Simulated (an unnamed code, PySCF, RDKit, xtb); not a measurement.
# Si2H2F2: from the formula to a structure, part 2 of 2

Only the formula Si2H2F2 is given. Aim: find the structure of lowest free energy at 298.15 K, then its properties.

xtb, the unnamed code and PySCF; isolated molecules.

## (11) The ranking

Energies in kcal/mol from c942a; G adds the thermal terms to the CCSD(T)/def2-TZVP energy. The columns left of the relaxed level are at the tight-binding geometries.

```
label                SMILES     spin  GFN2-xTB  HF/STO-3G  r2SCAN-D4/def2-SVP  B3LYP/6-31G*  HF/def2-TZVP  MP2/def2-TZVP  CCSD(T)/def2-TZVP    G  share at equilibrium     T1
c942a  [F][Si]([F])[SiH2] ‡  singlet       0.0        0.0                 0.0           0.0           0.0            0.0                0.0  0.0                96.4 %  0.018
c034a        F[SiH](F)[SiH]  singlet      -9.1        2.6                 8.5           4.5          -9.5            3.5                2.6  2.0                 3.4 %  0.014
c844a          F[Si][SiH2]F  singlet     -11.9      -14.5                 6.6           3.7          -7.2            4.4                3.8  3.7                 0.2 %  0.015
```

‡ marks the bonded skeleton alone, with all bonds drawn single: no Lewis structure was assigned that passes a check against the bond lengths.

Lowest found: c942a, `[F][Si]([F])[SiH2]` ‡, a singlet of point group Cs. Bond lengths: F1–Si3 1.605 Å, F2–Si3 1.605 Å, Si3–Si4 2.273 Å, Si4–H5 1.505 Å, Si4–H6 1.505 Å. Angles: F1–Si3–F2 104.6°, F1–Si3–Si4 123.0°, F2–Si3–Si4 122.9°, Si3–Si4–H5 98.2°, Si3–Si4–H6 98.0°, H5–Si4–H6 102.5°.

```xyz
6

F    -1.5875    0.5762    2.5915
F    -0.6670   -1.2733    4.0671
Si   -0.5177   -0.6198    2.6092
Si    0.0135   -1.8319    0.7615
H     0.4651   -0.6958   -0.1166
H     1.3173   -2.4024    1.2517
```

‡ marks the bonded skeleton alone, with all bonds drawn single: no Lewis structure was assigned that passes a check against the bond lengths.

## (12) Density, orbitals and dipole (PBE0/def2-TZVPD)

The input, input.yaml:

```yaml
crystal:
  periodic: [false, false, false]
  atoms:
    - {symbol: F, position_ang: [-1.587454, 0.576239, 2.591493]}
    - {symbol: F, position_ang: [-0.666985, -1.273321, 4.067139]}
    - {symbol: Si, position_ang: [-0.517726, -0.619813, 2.609182]}
    - {symbol: Si, position_ang: [0.013466, -1.831867, 0.761541]}
    - {symbol: H, position_ang: [0.465071, -0.695767, -0.116610]}
    - {symbol: H, position_ang: [1.317330, -2.402427, 1.251691]}
basis:
  gaussian:
    orbitals: def2-TZVPD
output: {forces: true, orbitals: {seedname: orbitals}}
hamiltonian:
  xc: {name: PBE0}
```

Command:

```
$ dft run input.yaml --threads 1 --pin off --max-ram 2610MiB --events-out events.jsonl --progress --plain --runs-dir runs
```

Standard output, shortened:

```text
Warning: RAYON_NUM_THREADS=1 ignored (pool sized by the plan → 1); use --threads N
Functional definition: PBE0
  name "PBE0"
[...]
1088 factors; their error is unknown
[...]
mean field -21214.26981812 eV, -779.6100362674 hartree, gradient 7.2e-5 eV, S^2 0.000000; 0 other end points of the search recorded, 0 dependent functions left out
[...]
reference -21214.26985771 eV, -779.6100377223 hartree; 24, 24 occupied and 160, 160 virtual orbitals, 1088 factors
Total energy: -21214.26985771 eV, -779.6100377223 hartree
Atom 0 at    -1.587454     0.576239     2.591493 Å, force     0.490142    -0.515117     0.055457 eV/Å
Atom 1 at    -0.666985    -1.273321     4.067139 Å, force     0.066387     0.337452    -0.623091 eV/Å
Atom 2 at    -0.517726    -0.619813     2.609182 Å, force    -0.466802     0.005168     0.294020 eV/Å
Atom 3 at     0.013466    -1.831867     0.761541 Å, force     0.023023     0.140573     0.162307 eV/Å
Atom 4 at     0.465071    -0.695767    -0.116610 Å, force    -0.056609     0.017125     0.056381 eV/Å
Atom 5 at     1.317330    -2.402427     1.251691 Å, force    -0.056142     0.014799     0.054926 eV/Å
Dipole moment:     0.112614     0.007947    -0.060596 e Å
```

Wall time 8.1 s (1 thread of AMD EPYC 7R43 (Zen 3), shared host).

## (13) Frequencies after a tight-binding relaxation (GFN2-xTB)

The input, start.xyz:

```xyz
6
c942a
F     -1.587454     0.576239     2.591493
F     -0.666985    -1.273321     4.067139
Si    -0.517726    -0.619813     2.609182
Si     0.013466    -1.831867     0.761541
H      0.465071    -0.695767    -0.116610
H      1.317330    -2.402427     1.251691
```

Command:

```
$ xtb start.xyz --gfn 2 --ohess tight
```

Standard output, shortened:

```text
* xtb version 6.7.1
[...]
          :  # basis functions                  30          :
[...]
          :  # electrons                        24          :
[...]
          :  Hamiltonian                  GFN2-xTB          :
[...]
          :  net charge                          0          :
          :  unpaired electrons                  0          :
[...]
   *** convergence criteria satisfied after 15 iterations ***
[...]
   *** GEOMETRY OPTIMIZATION CONVERGED AFTER 13 ITERATIONS ***
[...]
   *** convergence criteria satisfied after 3 iterations ***
[...]
         ::                     SUMMARY                     ::
         :::::::::::::::::::::::::::::::::::::::::::::::::::::
         :: total energy             -14.002621534499 Eh    ::
         :: gradient norm              0.000108245450 Eh/a0 ::
         :: HOMO-LUMO gap              1.801186513994 eV    ::
         ::.................................................::
         :: SCC energy               -14.055245566643 Eh    ::
         :: -> isotropic ES            0.035816652103 Eh    ::
         :: -> anisotropic ES         -0.000631913653 Eh    ::
         :: -> anisotropic XC         -0.000974091193 Eh    ::
         :: -> dispersion             -0.003830196264 Eh    ::
         :: repulsion energy           0.052624032144 Eh    ::
         :: add. restraining           0.000000000000 Eh    ::
         :: total charge              -0.000000000000 e     ::
         :::::::::::::::::::::::::::::::::::::::::::::::::::::
[...]
        12        2.0000           -0.3442337              -9.3671 (HOMO)
        13                         -0.2780414              -7.5659 (LUMO)
[...]
     #   Z          covCN         q      C6AA      α(0)
     1   9 F        0.705    -0.283    12.141     4.114
     2   9 F        0.705    -0.283    12.140     4.114
     3  14 Si       2.374     0.480   177.476    28.959
     4  14 Si       2.793     0.330   181.984    29.617
     5   1 H        0.914    -0.122     6.395     3.955
     6   1 H        0.914    -0.122     6.396     3.956
[...]
          | TOTAL ENERGY              -14.002621534500 Eh   |
          | TOTAL ENTHALPY            -13.975177670664 Eh   |
          | TOTAL FREE ENERGY         -14.012768753805 Eh   |
          | GRADIENT NORM               0.000108170946 Eh/α |
[...]
```

## (14) Electronic excitations (TD-PBE0/def2-SVPD)

An in-house driver calls PySCF's response routines at TD-PBE0/def2-SVPD; it has no typed input.

Standard output:

```text
coarse grid: 6664 points
cycle   1  E = -778.9902663399  dE =  1.766e-01  |g| = 6.405e-01  |ddm| = 2.700e+00
cycle   2  E = -778.8701371973  dE =  1.201e-01  |g| = 1.055e+00  |ddm| = 1.508e+00
cycle   3  E = -779.0692101939  dE = -1.991e-01  |g| = 3.012e-02  |ddm| = 8.617e-01
cycle   4  E = -779.0694699085  dE = -2.597e-04  |g| = 8.844e-03  |ddm| = 7.424e-02
cycle   5  E = -779.0694952002  dE = -2.529e-05  |g| = 1.905e-03  |ddm| = 1.894e-02
cycle   6  E = -779.0694963920  dE = -1.192e-06  |g| = 1.114e-03  |ddm| = 6.454e-03
final grid: 57808 points
cycle   7  E = -779.1648901782  dE = -4.992e-06  |g| = 2.564e-03  |ddm| = 2.515e-02
cycle   8  E = -779.1648825291  dE =  7.649e-06  |g| = 4.768e-03  |ddm| = 1.395e-02
cycle   9  E = -779.1648932260  dE = -1.070e-05  |g| = 6.744e-05  |ddm| = 9.240e-03
cycle  10  E = -779.1648932273  dE = -1.231e-09  |g| = 4.869e-05  |ddm| = 1.589e-04
cycle  11  E = -779.1648932277  dE = -4.110e-10  |g| = 1.834e-05  |ddm| = 5.454e-05
converged SCF energy = -779.1648932277

Static polarisability (au): isotropic 68.586, principal 54.669 54.793 96.297

Singlet excitations
state   eV       nm        f      main configurations
  1   3.7236    333.0   0.21881   H->L 0.90
  2   4.9078    252.6   0.00103   H->L+2 0.99
  3   5.1072    242.8   0.03474   H->L+1 0.93
  4   5.7229    216.6   0.00022   H-1->L 0.99
  5   6.0726    204.2   0.08352   H-2->L 0.63, H->L+3 0.32
  6   6.2027    199.9   0.17586   H->L+3 0.64, H-2->L 0.28
  7   6.9023    179.6   0.04079   H->L+4 0.98
  8   7.0081    176.9   0.12662   H->L+5 0.90

Triplet excitations (Tamm-Dancoff, eV): 1.5630 4.2758 4.5095
```

The roots found:

```
excited state  energy (eV)  strength
            1        3.724    0.2188
            2        4.908    0.0010
            3        5.107    0.0347
            4        5.723    0.0002
            5        6.073    0.0835
            6        6.203    0.1759
            7        6.902    0.0408
            8        7.008    0.1266
```

## (15) NMR shieldings (GIAO PBE0/pcSseg-1)

An in-house driver calls PySCF's response routines at GIAO PBE0/pcSseg-1; it has no typed input.

Standard output:

```text
coarse grid: 6664 points
cycle   1  E = -779.3270799122  dE =  2.028e-01  |g| = 7.126e-01  |ddm| = 2.222e+00
cycle   2  E = -779.1970941091  dE =  1.300e-01  |g| = 1.162e+00  |ddm| = 1.240e+00
cycle   3  E = -779.4161752121  dE = -2.191e-01  |g| = 2.522e-02  |ddm| = 7.631e-01
cycle   4  E = -779.4162976305  dE = -1.224e-04  |g| = 9.504e-03  |ddm| = 4.281e-02
cycle   5  E = -779.4163082113  dE = -1.058e-05  |g| = 4.528e-03  |ddm| = 1.754e-02
cycle   6  E = -779.4163165606  dE = -8.349e-06  |g| = 1.246e-03  |ddm| = 1.011e-02
final grid: 57808 points
cycle   7  E = -779.4494049226  dE = -1.245e-05  |g| = 2.864e-03  |ddm| = 9.464e-03
cycle   8  E = -779.4493986880  dE =  6.235e-06  |g| = 4.514e-03  |ddm| = 1.232e-02
cycle   9  E = -779.4494076968  dE = -9.009e-06  |g| = 5.479e-04  |ddm| = 8.653e-03
cycle  10  E = -779.4494077866  dE = -8.979e-08  |g| = 9.767e-05  |ddm| = 8.007e-04
cycle  11  E = -779.4494077878  dE = -1.286e-09  |g| = 4.079e-05  |ddm| = 9.071e-05
cycle  12  E = -779.4494077881  dE = -3.048e-10  |g| = 7.635e-06  |ddm| = 4.516e-05
converged SCF energy = -779.4494077881

GIAO shielding tensors (ppm)
atom      isotropic    diamagn.    paramagn.     s11        s22        s33       span
  0 F      221.591     471.732    -250.141     82.188    211.304    371.283    289.095
  1 F      221.822     467.324    -245.503     82.726    211.410    371.328    288.602
  2 Si     261.303     876.775    -615.473     36.715    302.555    444.637    407.922
  3 Si     487.273     879.226    -391.953    450.627    483.958    527.233     76.606
  4 H       28.292      29.659      -1.367     24.603     26.363     33.909      9.306
  5 H       28.291      28.088       0.202     24.607     26.370     33.895      9.288
```

Isotropic shieldings (absolute, not shifts):

```
atoms  shielding (ppm)
   F1            221.6
   F2            221.8
  Si3            261.3
  Si4            487.3
   H5            28.29
   H6            28.29
```

## (16) The cation at the same geometry (PBE0/def2-TZVPD)

Edit input.yaml of step 12 so:

```diff
@@ -12,3 +12,6 @@
     orbitals: def2-TZVPD
-output: {forces: true, orbitals: {seedname: orbitals}}
+total_charge: 1
+magnetization:
+  spin_polarized: true
+  initial_magnetization: 1
 hamiltonian:
```

Command:

```
$ dft run input.yaml --threads 1 --pin off --max-ram 2610MiB --events-out events.jsonl --progress --plain --runs-dir runs
```

Standard output:

```text
Warning: RAYON_NUM_THREADS=1 ignored (pool sized by the plan → 1); use --threads N
Functional definition: PBE0
  name "PBE0"
  parameter a = 0.25
  parameter kappa = 0.804
  parameter beta = 0.06672455060314922
  exchange = (1 - a)*pbe_x(kappa = kappa, mu = beta*pi^2/3) + a*exact_x
  correlation = pbe_c(beta = beta)
1088 factors; their error is unknown
mean field evaluation 1: about -21193.8696 eV, gradient 6.2e1 eV
mean field evaluation 2: about -21113.0890 eV, gradient 1.5e2 eV
mean field evaluation 4: about -21205.3104 eV, gradient 4.8e0 eV
mean field evaluation 8: about -21205.4530 eV, gradient 1.1e-1 eV
mean field evaluation 16: about -21205.4795 eV, gradient 7.6e-4 eV
mean field -21205.47951429 eV, -779.2869985599 hartree, gradient 3.2e-5 eV, S^2 0.756269; 0 other end points of the search recorded, 0 dependent functions left out
reference -21205.47955338 eV, -779.2869999964 hartree; 24, 23 occupied and 160, 161 virtual orbitals, 1088 factors
Total energy: -21205.47955338 eV, -779.2869999964 hartree
```

Run time: 14 s. Hardware: 1 thread of AMD EPYC 7R43 (Zen 3), shared host; peak memory 0.48 GiB.

Difference from the parent: 8.79 eV.

## (17) The anion at the same geometry (PBE0/def2-TZVPD)

Edit input.yaml of step 16 so:

```diff
@@ -12,3 +12,3 @@
     orbitals: def2-TZVPD
-total_charge: 1
+total_charge: -1
 magnetization:
@@ -18 +18,3 @@
   xc: {name: PBE0}
+scf:
+  lower_state_search: "off"
```

Command:

```
$ dft run input.yaml --threads 1 --pin off --max-ram 2610MiB --events-out events.jsonl --progress --plain --runs-dir runs
```

Standard output, shortened:

```text
Warning: RAYON_NUM_THREADS=1 ignored (pool sized by the plan → 1); use --threads N
Functional definition: PBE0
  name "PBE0"
[...]
1088 factors; their error is unknown
[...]
mean field -21215.34170244 eV, -779.6494272897 hartree, gradient 9.9e-6 eV, S^2 0.762282; 0 other end points of the search recorded, 0 dependent functions left out
reference -21215.34174772 eV, -779.6494289535 hartree; 25, 24 occupied and 159, 160 virtual orbitals, 1088 factors
Total energy: -21215.34174772 eV, -779.6494289535 hartree
Checks for a lower state left out: stability, starts, cluster_reference, orbital_swaps, neighbouring_geometries, increment
```

It took 9.3 s on 1 thread of AMD EPYC 7R43 (Zen 3), shared host.

Parent less the species with the added electron: 1.07 eV.

## (18) The triplet at the same geometry (PBE0/def2-TZVPD)

The input, input.yaml:

```yaml
crystal:
  periodic: [false, false, false]
  atoms:
    - symbol: F
      position_ang: [-1.587454, 0.576239, 2.591493]
    - symbol: F
      position_ang: [-0.666985, -1.273321, 4.067139]
    - symbol: Si
      position_ang: [-0.517726, -0.619813, 2.609182]
    - symbol: Si
      position_ang: [0.013466, -1.831867, 0.761541]
    - symbol: H
      position_ang: [0.465071, -0.695767, -0.116610]
    - symbol: H
      position_ang: [1.317330, -2.402427, 1.251691]
basis:
  gaussian:
    orbitals: def2-TZVPD
total_charge: 0
magnetization:
  spin_polarized: true
  initial_magnetization: 2
hamiltonian:
  xc: pbe0
```

Command:

```
$ dft run input.yaml --threads 1 --pin off --max-ram 2610MiB --events-out events.jsonl --progress --plain --runs-dir runs
```

Standard output:

```text
Warning: RAYON_NUM_THREADS=1 ignored (pool sized by the plan → 1); use --threads N
Functional definition: PBE0
  name "PBE0"
  parameter a = 0.25
  parameter kappa = 0.804
  parameter beta = 0.06672455060314922
  exchange = (1 - a)*pbe_x(kappa = kappa, mu = beta*pi^2/3) + a*exact_x
  correlation = pbe_c(beta = beta)
1088 factors; their error is unknown
mean field evaluation 1: about -21209.6028 eV, gradient 3.1e1 eV
mean field evaluation 2: about -21205.2219 eV, gradient 5.2e1 eV
mean field evaluation 4: about -21212.6524 eV, gradient 8.2e-1 eV
mean field evaluation 8: about -21212.6844 eV, gradient 1.1e-1 eV
mean field evaluation 16: about -21212.6845 eV, gradient 1.3e-4 eV
mean field -21212.68454692 eV, -779.5517786253 hartree, gradient 2.6e-5 eV, S^2 2.005901; 0 other end points of the search recorded, 0 dependent functions left out
reference -21212.68459228 eV, -779.5517802922 hartree; 25, 23 occupied and 159, 161 virtual orbitals, 1088 factors
Total energy: -21212.68459228 eV, -779.5517802922 hartree
```

Run time: 13 s. Hardware: 1 thread of AMD EPYC 7R43 (Zen 3), shared host; peak memory 0.48 GiB.

It lies 1.59 eV above the singlet.

## (19) Stability of the closed-shell solution (PBE0/def2-SVP)

The input, input.xyz:

```xyz
6
F2H2Si2
F     -1.587454     0.576239     2.591493
F     -0.666985    -1.273321     4.067139
Si    -0.517726    -0.619813     2.609182
Si     0.013466    -1.831867     0.761541
H      0.465071    -0.695767    -0.116610
H      1.317330    -2.402427     1.251691
```

The input, calc.py:

```python
from pyscf import gto, dft

mol = gto.M(
    atom='input.xyz',
    basis='def2-svp',
    verbose=3,
    max_memory=1860,
    charge=0,
)

myscf = dft.RKS(mol, xc='pbe0')
myscf = myscf.density_fit(auxbasis='def2-universal-jkfit')
myscf.grids.level = 3
myscf.max_cycle = 100
myscf.kernel()
if not myscf.converged:
    myscf = myscf.newton().run(myscf.mo_coeff, myscf.mo_occ)

e_final = myscf.e_tot
print('Final energy', e_final)
mo_i, mo_e, stable_i, stable_e = myscf.stability(internal=True, external=True, return_status=True)
print('stable: internal', stable_i, 'external', stable_e)
```

Command:

```
$ OMP_NUM_THREADS=1 python calc.py
```

Standard output:

```text
converged SCF energy = -779.141608883383
Final energy -779.1416088833828
<class 'pyscf.df.df_jk.DFRKS'> wavefunction is stable in the internal stability analysis
<class 'pyscf.df.df_jk.DFRKS'> wavefunction is stable in the real -> complex stability analysis
<class 'pyscf.df.df_jk.DFRKS'> wavefunction is stable in the RHF/RKS -> UHF/UKS stability analysis
stable: internal True external True
```

## (20) Results

This closing draws on all 2 parts.

| quantity | value |
| --- | --- |
| lowest structure found | [F][Si]([F])[SiH2] ‡, singlet, Cs |
| next finalist | F[SiH](F)[SiH], singlet, 2.0 kcal/mol higher in G |
| share at equilibrium, among the finalists | 96.4 % |
| funnel | 25 starts, 13 minima at GFN2-xTB, 12 screening runs, 6 relaxed, 3 ranked |
| harmonic wavenumbers, lowest and highest (B3LYP/6-31G*) | 142 and 2165 cm⁻¹ |
| rotational constants, same geometry | 0.2507, 0.09356, 0.06997 cm⁻¹ |
| dipole moment (PBE0/def2-TZVPD) | 0.62 D |
| HOMO energy (PBE0/def2-TZVPD) | -6.81 eV |
| LUMO energy (PBE0/def2-TZVPD) | -2.81 eV |
| HOMO–LUMO gap (PBE0/def2-TZVPD) | 4.00 eV |
| lowest excitation (TD-PBE0/def2-SVPD) | 3.72 eV (f = 0.219) |
| lowest triplet excitation, same level, Tamm-Dancoff | 1.56 eV |
| vertical ionisation energy | 8.79 eV |
| vertical electron affinity | 1.07 eV |
| vertical triplet less singlet | +1.59 eV |

The search ends on `[F][Si]([F])[SiH2]` ‡. Its margin of 2.0 kcal/mol is inside the likely error of CCSD(T)/def2-TZVP with harmonic terms (about 2 kcal/mol), so the order of the first two is not settled. r2SCAN-D4/def2-SVP, B3LYP/6-31G* and MP2/def2-TZVP already put its bonding pattern lowest among the structures in one piece; GFN2-xTB favours the singlet F[Si][SiH2]F (c822, not a finalist); HF/STO-3G favours the singlet F[Si][SiH2]F; HF/def2-TZVP favours the singlet F[SiH](F)[SiH]. One minimum inside the window was never screened. Lowest found is not proven lowest: the search is finite, and each finalist counts with one conformer. Patterns outside the rules of the enumeration were met only by chance. The lowest isomer need not be the one that is made and kept in a bottle, which depends on barriers.

‡ marks the bonded skeleton alone, with all bonds drawn single: no Lewis structure was assigned that passes a check against the bond lengths.
